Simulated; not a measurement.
# Ga2N: a trial structure relaxed, part 2 of 3

Where does this trial cell of Ga2N go when cell and atoms are let free?

DFT PBE, scalar-relativistic, plane waves, PAW. Earlier steps stand in the parts before.

## (5) Relaxation on the finer mesh

The end of the coarse run is made exact in the group found at a tolerance of 0.06 Å and reduced to its primitive cell.

Contents of input.yaml:

```yaml
crystal:
  lattice:
    - [0.0, 3.7138300458, 3.7138300458]
    - [3.7138300458, 0.0, 3.7138300458]
    - [3.7138300458, 3.7138300458, 0.0]
  atoms:
    - { symbol: Ga, position: [0.625, 0.625, 0.625] }
    - { symbol: Ga, position: [0.125, 0.625, 0.625] }
    - { symbol: Ga, position: [0.625, 0.625, 0.125] }
    - { symbol: Ga, position: [0.625, 0.125, 0.625] }
    - { symbol: "N", position: [0.0, 0.0, 0.0], spin: 1.68 }
    - { symbol: "N", position: [0.25, 0.25, 0.25], spin: 1.68 }
basis:
  ecutwfc: 420
kpoints:
  mp_grid: { grid: [10, 10, 10] }
hamiltonian:
  xc: pbe
scf:
  occupations: { method: gaussian, width: 0.1 }
output:
  forces: true
  stress: true
  eigenvalues: true
  populations: true
  write_density: true
  write_potential: true
  elf: true
  volumetric_format: npy
magnetization:
  spin_polarized: true
relax:
  adjacent_minimum: "off"
  f_tol: 0.01
  max_steps: 80
  cell: { stress_tol: 0.05 }
```

Command:

```bash
dft run input.yaml --threads 1 --pin off --max-ram 2560MiB --backend cpu --events-out ev --progress --plain --runs-dir out
```

What it wrote:

```text
Warning: RAYON_NUM_THREADS=1 ignored (pool sized by the plan → 1); use --threads N
Engine: dft, aarch64-unknown-linux-gnu
Pseudopotentials: kind: paw
Pseudopotential: Ga, paw, valence charge 13, recommended cutoff 420 eV (normal), Ga.paw
Pseudopotential: N, paw, valence charge 5, recommended cutoff 420 eV (normal), N.paw
Functional definition: PBE
  parameter kappa = 0.804
  parameter beta = 0.06672455060314922
  exchange = pbe_x(kappa = kappa, mu = beta*pi^2/3)
  correlation = pbe_c(beta = beta)
Crystal: 6 atoms, lattice volume = 102.446 Å³
Basis set: ecut = 420 eV, 1989 PW (Γ), exchange–correlation on 72×72×72 points (8 copies of the dense FFT grid, shifted against one another)
Bands: 40, of which v1, the nominal top of the filled ones, is band 31 counted from 1 (30 counted from 0)
Symmetry: 48 space group operations
Space group: Fd-3m (ITA 227), of the structure as read, at distance tolerance 4.7e-5 Å
Magnetic group: BNS 227.128 (UNI 1630), of the structure as read, at distance tolerance 4.7e-5 Å
k-points: 47 of 1000
Non-local potential: Ga, projectors of the file, l = 0: 2, l = 1: 2, l = 2: 3, l = 3: 1
Non-local potential: N, projectors of the file, l = 0: 2, l = 1: 2, l = 2: 1
PAW form: soft (Blöchl's): semilocal exchange-correlation on the pseudo side does not see the compensation charge
PAW one-centre angular grid: Ga, 590 points (default); XC on 64 Gauss nodes
PAW one-centre angular grid: N, 110 points (default); XC on 64 Gauss nodes
Starting moments: Σ|m| = 3.36 μB on 2 of 6 sites
Initial wavefunctions: pseudopotential atomic-orbital guess
Functional: x = pbe(κ = 0.804, μ = 0.2195149727645171), c = pbe(β = 0.06672455060314922)
SCF iter   1: F=—  HF=-15892.895110 eV  |F-HF|=—  |Δ(HF+E_count)|=         —  Δρ=4.93e-2 (↑4.93e-2 ↓3.90e-2)  dr2=1.58e1  dr2_m=3.95e-2  M=2.929 μB ∫|m|=3.285 μB  β_m=0.30  ethr=3.10e-3  ⟨swp⟩=5.8  Hψ=13261  notcnv=0
preconditioner: auto → Kerker (q_TF=auto, 2.509 Å⁻¹)  [metal: Δε(μ)=0.011 eV  Ē_g=15.396 eV  σ=0.100 eV  W_gap=0.06  n_scr=26 (ndim 8)  ℏωp=28.9 eV  f_vac=0.000  D(μ)=2.70/eV (n_scr^D=14)]
spin=Collinear: Kerker preconditioning applied to the charge; magnetization (m = ρ↑ − ρ↓) channel mixes plain (no charge-response kernel on spin).
SCF iter   2: F=—  HF=-15890.940367 eV  |F-HF|=—  |Δ(HF+E_count)|=    1.95e0  Δρ=1.78e-2 (↑1.15e-2 ↓1.78e-2)  dr2=2.10e0  dr2_m=2.52e-2  M=3.114 μB ∫|m|=3.578 μB  β_m=1.00  ethr=3.10e-3  ⟨swp⟩=2.3  Hψ=6178  notcnv=0  defer=239
SCF iter   3: F=—  HF=-15890.684344 eV  |F-HF|=—  |Δ(HF+E_count)|=   2.56e-1  Δρ=8.93e-3 (↑8.93e-3 ↓6.73e-3)  dr2=3.91e-1  dr2_m=7.16e-3  M=3.024 μB ∫|m|=3.656 μB  β_m=1.00  ethr=3.10e-3  ⟨swp⟩=2.0  Hψ=4551  notcnv=0  defer=241
SCF iter   4: F=—  HF=-15890.540421 eV  |F-HF|=—  |Δ(HF+E_count)|=   1.44e-1  Δρ=3.20e-3 (↑3.20e-3 ↓2.70e-3)  dr2=1.30e-2  dr2_m=1.89e-3  M=2.902 μB ∫|m|=3.600 μB  β_m=0.30  ethr=6.30e-4  ⟨swp⟩=2.1  Hψ=5994  notcnv=0  defer=238
SCF iter   5: F=—  HF=-15890.553764 eV  |F-HF|=—  |Δ(HF+E_count)|=   1.33e-2  Δρ=1.79e-3 (↑1.79e-3 ↓1.71e-3)  dr2=5.18e-3  dr2_m=5.56e-4  M=2.910 μB ∫|m|=3.607 μB  β_m=1.00  ethr=2.10e-5  ⟨swp⟩=2.0  Hψ=6851  notcnv=0  defer=236
SCF iter   6: F=—  HF=-15890.565497 eV  |F-HF|=—  |Δ(HF+E_count)|=   1.17e-2  Δρ=7.32e-4 (↑7.32e-4 ↓6.13e-4)  dr2=1.59e-3  dr2_m=3.32e-5  M=2.902 μB ∫|m|=3.601 μB  β_m=0.30  ethr=8.35e-6  ⟨swp⟩=2.0  Hψ=6344  notcnv=0  defer=236
SCF iter   7: F=—  HF=-15890.566640 eV  |F-HF|=—  |Δ(HF+E_count)|=   1.14e-3  Δρ=3.21e-4 (↑2.46e-4 ↓3.21e-4)  dr2=9.02e-5  dr2_m=2.40e-5  M=2.897 μB ∫|m|=3.597 μB  β_m=0.30  ethr=2.56e-6  ⟨swp⟩=2.0  Hψ=6391  notcnv=0  defer=236
Mixer restart at iter 7: flushing history
spin-set hold released at iteration 7 (site moments contracting): the magnetisation degrees of freedom join the quasi-Newton model from the next iteration; the mixer history was flushed
SCF iter   8: F=—  HF=-15890.567589 eV  |F-HF|=—  |Δ(HF+E_count)|=   9.49e-4  Δρ=2.37e-4 (↑1.88e-4 ↓2.37e-4)  dr2=5.54e-5  dr2_m=1.41e-5  M=2.897 μB ∫|m|=3.597 μB  β_m=0.65  ethr=1.46e-7  ⟨swp⟩=2.1  Hψ=4130  notcnv=0  defer=236
SCF iter   9: F=—  HF=-15890.568554 eV  |F-HF|=—  |Δ(HF+E_count)|=   9.65e-4  Δρ=5.42e-5 (↑4.40e-5 ↓5.42e-5)  dr2=7.53e-6  dr2_m=3.46e-7  M=2.896 μB ∫|m|=3.597 μB  β_m=0.70  ethr=8.93e-8  ⟨swp⟩=2.0  Hψ=6466  notcnv=0  defer=236
SCF iter  10: F=—  HF=-15890.568557 eV  |F-HF|=—  |Δ(HF+E_count)|=   2.84e-6  Δρ=2.45e-5 (↑2.45e-5 ↓2.25e-5)  dr2=2.29e-6  dr2_m=1.65e-7  M=2.896 μB ∫|m|=3.597 μB  β_m=0.79  ethr=1.22e-8  ⟨swp⟩=2.0  Hψ=6426  notcnv=0  defer=236
SCF iter  11: F=—  HF=-15890.568558 eV  |F-HF|=—  |Δ(HF+E_count)|=   1.18e-6  Δρ=1.12e-5 (↑1.11e-5 ↓1.12e-5)  dr2=5.44e-7  dr2_m=3.63e-8  M=2.895 μB ∫|m|=3.596 μB  β_m=0.84  ethr=3.69e-9  ⟨swp⟩=2.0  Hψ=6356  notcnv=0  defer=236
SCF iter  12: F=—  HF=-15890.568558 eV  |F-HF|=—  |Δ(HF+E_count)|=   2.58e-7  Δρ=9.16e-6 (↑4.98e-6 ↓9.16e-6)  dr2=2.36e-7  dr2_m=7.26e-9  M=2.895 μB ∫|m|=3.596 μB  β_m=0.76  ethr=8.78e-10  ⟨swp⟩=2.0  Hψ=6457  notcnv=0  defer=236
SCF iter  13: F=-15890.568558 eV  HF=-15890.568558 eV  |F-HF|=7.51e-9  |Δ(HF+E_count)|=   2.04e-8  Δρ=3.29e-6 (↑3.29e-6 ↓1.74e-6)  dr2=1.48e-8  dr2_m=2.96e-9  M=2.895 μB ∫|m|=3.596 μB  ethr=1.61e-10  ⟨swp⟩=11.2  Hψ=23782  notcnv=0
SCF 1 converged in 13 iterations: F = -15890.568558 eV  dr2 = 1.48e-8
relax step   1: F+E_penalty+E_count = -15890.56855809 eV  Δ(F+E_penalty+E_count) = +0.000e0 eV  max|allowed force component| = 1.156e-18 eV/Å  Δτ_max = 0.0000 Å  P = +0.507 GPa  Ω = 102.446 Å³  (13 SCF iters, dr2 threshold 1.00e-7 eV, accepted)
[... 14 lines left out ...]
relax step   2: F+E_penalty+E_count = -15890.56915624 eV  Δ(F+E_penalty+E_count) = -5.982e-4 eV  max|allowed force component| = 3.903e-18 eV/Å  Δτ_max = 0.0000 Å  P = +0.162 GPa  Ω = 103.244 Å³  energy of the carried Pulay correction = -1.061e-3 eV  (6 SCF iters, dr2 threshold 6.00e-7 eV, accepted)
[... 12 lines left out ...]
relax step   3: F+E_penalty+E_count = -15890.56885089 eV  Δ(F+E_penalty+E_count) = +3.053e-4 eV  max|allowed force component| = 4.915e-18 eV/Å  Δτ_max = 0.0000 Å  P = +0.004 GPa  Ω = 103.623 Å³  energy of the carried Pulay correction = -1.561e-3 eV  (6 SCF iters, dr2 threshold 6.55e-8 eV, accepted)
[... 12 lines left out ...]
relax step   4: F+E_penalty+E_count = -15890.57042731 eV  Δ(F+E_penalty+E_count) = -1.576e-3 eV  max|allowed force component| = 3.108e-18 eV/Å  Δτ_max = 0.0000 Å  P = +0.023 GPa  Ω = 103.623 Å³  stress off target by 2.32e-2 GPa  SCF on the basis re-selected at this cell (its energy is not comparable with the rows above)  (7 SCF iters)
basis re-selected at this cell: Δ(F+E_penalty+E_count) = -1.576e-3 eV, ΔP = +0.020 GPa vs the last step (what re-selecting the basis moved, of the pressure what is left beyond the Pulay correction that the steps carried, after the strain that the cell walked since its last selection, with what the two solves' SCF thresholds leave and, on support functions, any second-order correction that the steps lacked; it is no measure of the basis error at this ecutwfc). This SCF's stress stands 2.32e-2 GPa from its target on what of the cell is left free (relax.cell.stress_tol is 5.00e-2 GPa) and its largest allowed force component is 3.11e-18 eV/Å (relax.f_tol is 1.00e-2 eV/Å): within both
SCF converged after 7 iterations
Magnetization: 2.9237 μB (32.4619 up, 29.5381 down)
Absolute magnetization: 3.6203 μB (∫|ρ↑−ρ↓|, with the PAW one-centre terms)
Spin contamination: 0.2906 ħ² per cell (⟨S²⟩ above its minimum at these occupations)
Per-site moments (μB) at R_I (Å): [(-0.021668398933348917, 1.0873862310229336), (-0.021668398933348893, 1.0873862310229336), (-0.021668398933348723, 1.0873862310229336), (-0.02166839893334886, 1.0873862310229336), (1.597727191515156, 1.2750733787512423), (1.5977271915151556, 1.2750733787512423)]
Free energy (F): -15890.570427 eV
Harris-Foulkes:  -15890.570427 eV  (|F-HF|=1.42e-10)
Internal energy: -15890.557207 eV  (E = F + TS)
E sigma→0 (E₀):  -15890.563817 eV
Entropy (-TS):   -0.013220 eV (-2.203 meV/atom)
Fermi energy:    7.248580 eV
--- Per-component energies (eV) ---
  E_band       = -263.592240
  E_kinetic    = 696.816835
  E_local      = -8399.028556  (includes V_loc(G=0)·N_el)
  E_nonlocal   = 1782.833959
  E_hartree    = 3842.482774
  E_xc         = -391.562524
  E_vxc        = -376.552314  (∫ρ·V_xc dr)
  E_paw        = -8190.928438  (= ΣΔE_a)
  E_vpaw       = -1652.627430  (= ΣTr[D̂ρ^β])
  E_aug_tail   = -0.000369  (compensation charges beyond the density's cutoff)
  E_ewald      = -5231.170888
  E_smearing   = -0.013220  (= −TS)
  E_closure    = -0.000000  (closes the sum)
  Σ components = -15890.570427   (vs F -15890.570427, Δ=0.00e0)
--- Forces (eV/Å), atoms counted from 1 ---
  atom   1  Ga    -0.00000000    -0.00000000    -0.00000000
  atom   2  Ga    -0.00000000     0.00000000    -0.00000000
  atom   3  Ga     0.00000000     0.00000000     0.00000000
  atom   4  Ga    -0.00000000    -0.00000000     0.00000000
  atom   5  N      0.00000000    -0.00000000     0.00000000
  atom   6  N     -0.00000000     0.00000000    -0.00000000
  max |Σ_I F_I| component: 6.14e-19 eV/Å
--- Stress (GPa, compression-positive) ---
        0.023206      -0.000000      -0.000000
       -0.000000       0.023206      -0.000000
       -0.000000      -0.000000       0.023206
  P = ⅓ Tr σ = 0.0232 GPa (0.232 kbar)
--- Band table (eV; the first three rows and the last of 94) ---
  k-point 0 ↑: bands = ["-8.3224", "-8.0518", "-8.0518", "-8.0518", "-7.9990", "-7.9990", "-7.7881", "-7.7881", "-7.7881", "-7.5991", "-7.5991", "-7.5991", "-7.5789", "-7.5789", "-7.5394", "-7.5394", "-7.5394", "-7.3866", "-7.3866", "-7.3866", "-6.8192", "-5.7815", "-1.9145", "2.9677", "4.2290", "4.2290", "4.2290", "4.3842", "4.3842", "4.3842", "5.5218", "5.5218", "5.5218", "8.4299", "8.4299", "8.4299", "8.5955", "8.5955", "14.7538", "17.4014"]
[... 3 lines left out ...]
--- Relaxed structure (3 steps of the walk, 3 accepted, 1 SCFs on fresh bases) ---
  F+E_penalty+E_count = -15890.57042731 eV   max|allowed force component| = 3.108e-18 eV/Å   (the final SCF, on the basis selected at the relaxed cell)
  cell:  # Å, volume = 103.6226 Å³
    - [-5.095372032895588e-35, 3.727991164728234, 3.727991164728234]
    - [3.727991164728234, 1.7833802115134566e-34, 3.727991164728234]
    - [3.727991164728234, 3.727991164728234, 6.878752244409047e-34]
  atoms:
    - { symbol: Ga, position: [0.625, 0.625, 0.625] }
    - { symbol: Ga, position: [0.1250000000000001, 0.625, 0.625] }
    - { symbol: Ga, position: [0.625, 0.625, 0.1250000000000001] }
    - { symbol: Ga, position: [0.625, 0.1250000000000001, 0.625] }
    - { symbol: N, position: [2.22012814155535e-35, -1.0827169087754977e-34, -3.547815975796853e-36] }
    - { symbol: N, position: [0.25, 0.25, 0.25] }
--- Löwdin populations: 6 sites ---
  site symbol       q [e]    m [muB]
     0     Ga     12.7869    -0.1237
     1     Ga     12.7869    -0.1237
     2     Ga     12.7869    -0.1237
     3     Ga     12.7869    -0.1237
     4      N      5.3304     1.7119
     5      N      5.3304     1.7119
  spilling = 0.003090 (of n_electrons = 62.000000)
```

Wall time 1.9 min (1 thread of Arm Neoverse V1, shared host); peak memory 0.56 GiB.

The steps of the relaxation:

| step | energy from step 1 (eV/cell) | largest force component (eV/Å) | pressure (GPa) | volume (Å³) |
| --- | --- | --- | --- | --- |
| 1 | 0.0000 | 0.0000 | 0.51 | 102.45 |
| 2 | -0.0006 | 0.0000 | 0.16 | 103.24 |
| 3 | -0.0003 | 0.0000 | 0.00 | 103.62 |
| 4 | -0.0019 | 0.0000 | 0.02 | 103.62 |

Step 1 is the start. Step 4 repeats the geometry before it on a plane-wave basis chosen anew for that cell, so its energy need not be comparable with the rows above.

Lengths and angles in the start's conventional setting:

|  | before | after | change |
| --- | --- | --- | --- |
| a (Å) | 7.428 | 7.456 | +0.4 % |
| b (Å) | 7.428 | 7.456 | +0.4 % |
| c (Å) | 7.428 | 7.456 | +0.4 % |
| volume (Å³/atom) | 17.07 | 17.27 | +1.1 % |
| shortest distance (Å) | 2.626 | 2.636 | +0.4 % |
| space group (0.01 Å) | Fd-3m | Fd-3m | same |

The run keeps the 48 symmetry operations of the start, so it could not have lowered the symmetry.

Site by site:

```
atom  moment in the atom's sphere (μB)  Löwdin electrons
 Ga1                             -0.02             12.79
 Ga2                             -0.02             12.79
 Ga3                             -0.02             12.79
 Ga4                             -0.02             12.79
  N5                              1.60              5.33
  N6                              1.60              5.33
```

The Löwdin counts miss 0.19 of the 62 electrons, which the atomic orbitals do not span, so they are no charges.

The maps below are laid out on this run's own conventional cell (a, b, c = 7.456, 7.456, 7.456 Å).

Density in a lattice plane of the grid's cell (edges 7.46 and 7.46 Å, at 0.125 of the third edge), which holds Ga.

Values in e/Å³, 12 rows by 12 columns:
```
0.19 0.13 0.10 0.34 7.46 7.08 0.37 0.14 0.10 0.07 0.05 0.10
0.07 0.10 0.14 0.39 7.94 7.46 0.32 0.10 0.13 0.18 0.10 0.05
0.12 0.35 0.39 0.28 0.39 0.34 0.12 0.07 0.18 0.37 0.18 0.07
0.32 7.47 7.93 0.39 0.14 0.10 0.07 0.05 0.10 0.18 0.13 0.10
0.37 7.11 7.47 0.35 0.10 0.13 0.19 0.10 0.05 0.07 0.10 0.14
0.31 0.37 0.32 0.12 0.07 0.19 0.39 0.19 0.07 0.12 0.32 0.37
0.37 0.14 0.10 0.07 0.05 0.10 0.19 0.13 0.10 0.34 7.46 7.08
0.32 0.10 0.13 0.18 0.10 0.05 0.07 0.10 0.14 0.39 7.94 7.46
0.12 0.07 0.18 0.37 0.18 0.07 0.12 0.35 0.39 0.28 0.39 0.34
0.07 0.05 0.10 0.18 0.13 0.10 0.32 7.47 7.93 0.39 0.14 0.10
0.19 0.10 0.05 0.07 0.10 0.14 0.37 7.11 7.47 0.35 0.10 0.13
0.39 0.19 0.07 0.12 0.32 0.37 0.31 0.37 0.32 0.12 0.07 0.19
```
Columns run along the first of these edges and rows up along the second, over one cell in 12 and 12 even steps from the bottom left corner. Atoms in the plane (fractional): Ga at (0.12, 0.62), Ga at (0.62, 0.12), Ga at (0.38, 0.88), Ga at (0.88, 0.38).

ELF in the same plane.

Ten even steps from ' ' (0.05) to '@' (0.71):
```
%%##==....::----::..::--==++==----::..    ..==##
==--::..::----::  ..  ::--==--::......      ..--
......::--==--::  ..  ::----::..::--==--..      
..::----==++==--::..::----::....==##%%##==..    
----------==++==----------..  ::++@@@@@@++::  ..
----::..::--==++==----::..    ..==##%%##==....::
--::  ..  ::--==--::......      ..--==--::..::--
--::      ::----::..::--==--..        ....::--==
==--::..::----::....==##%%##==..    ..::----==++
++==----------..  ::**%%@@%%**::  ..----------==
==++==----::..    ..==##%%##==....::----::..::--
--==--::......      ..--==--::..::----::  ..  ::
----::..::--==--..      ......::--==--::  ..  ::
--::....==##%%##==..    ..::----==++==--::..::--
--..  ::++@@@@@@++::  ..----------==++==--------
..    ..==##%%##==....::----::..::--==++==----::
..      ..--==--::..::----::  ..  ::--==--::....
==--..        ....::--==--::      ::----::..::--
%%##==..    ..::----==++==--::..::----::....==##
@@%%**::  ..----------==++==----------..  ::**%%
```
Columns run along the first of these edges and rows up along the second, over one cell in 24 and 20 even steps from the bottom left corner. Atoms in the plane (fractional): Ga at (0.12, 0.62), Ga at (0.62, 0.12), Ga at (0.38, 0.88), Ga at (0.88, 0.38).

Both are smooth fields of the valence electrons: close to the nuclei they are not physical.

Spin density (up less down) in a lattice plane of the grid's cell (edges 7.46 and 7.46 Å, at 0.125 of the third edge), which holds Ga.

Ten even steps from '0' (-0.03 e/Å³) to '9' (0.12 e/Å³):
```
764221112222111111112346
443211121012111122222233
222111121022111234433222
111111122221112246764322
111111111111112358985321
112222111111112346764221
122012111122222233443211
121012111234433222222111
122221112346764321111111
111111112358985321111111
111111112346764221112222
111122222233443211121012
111234433222222111121022
112246764322111111122221
112358985321111111111111
112346764221112222111111
222233443211122012111122
433222222111121012111234
764321111111122221112346
985321111111111111112358
```
Columns run along the first of these edges and rows up along the second, over one cell in 24 and 20 even steps from the bottom left corner. Atoms in the plane (fractional): Ga at (0.12, 0.62), Ga at (0.62, 0.12), Ga at (0.38, 0.88), Ga at (0.88, 0.38).

The highest ELF values outside the cores: 0.85 in the shell around N, 0.7 Å from N.

(Continued in part 3 of 3.)
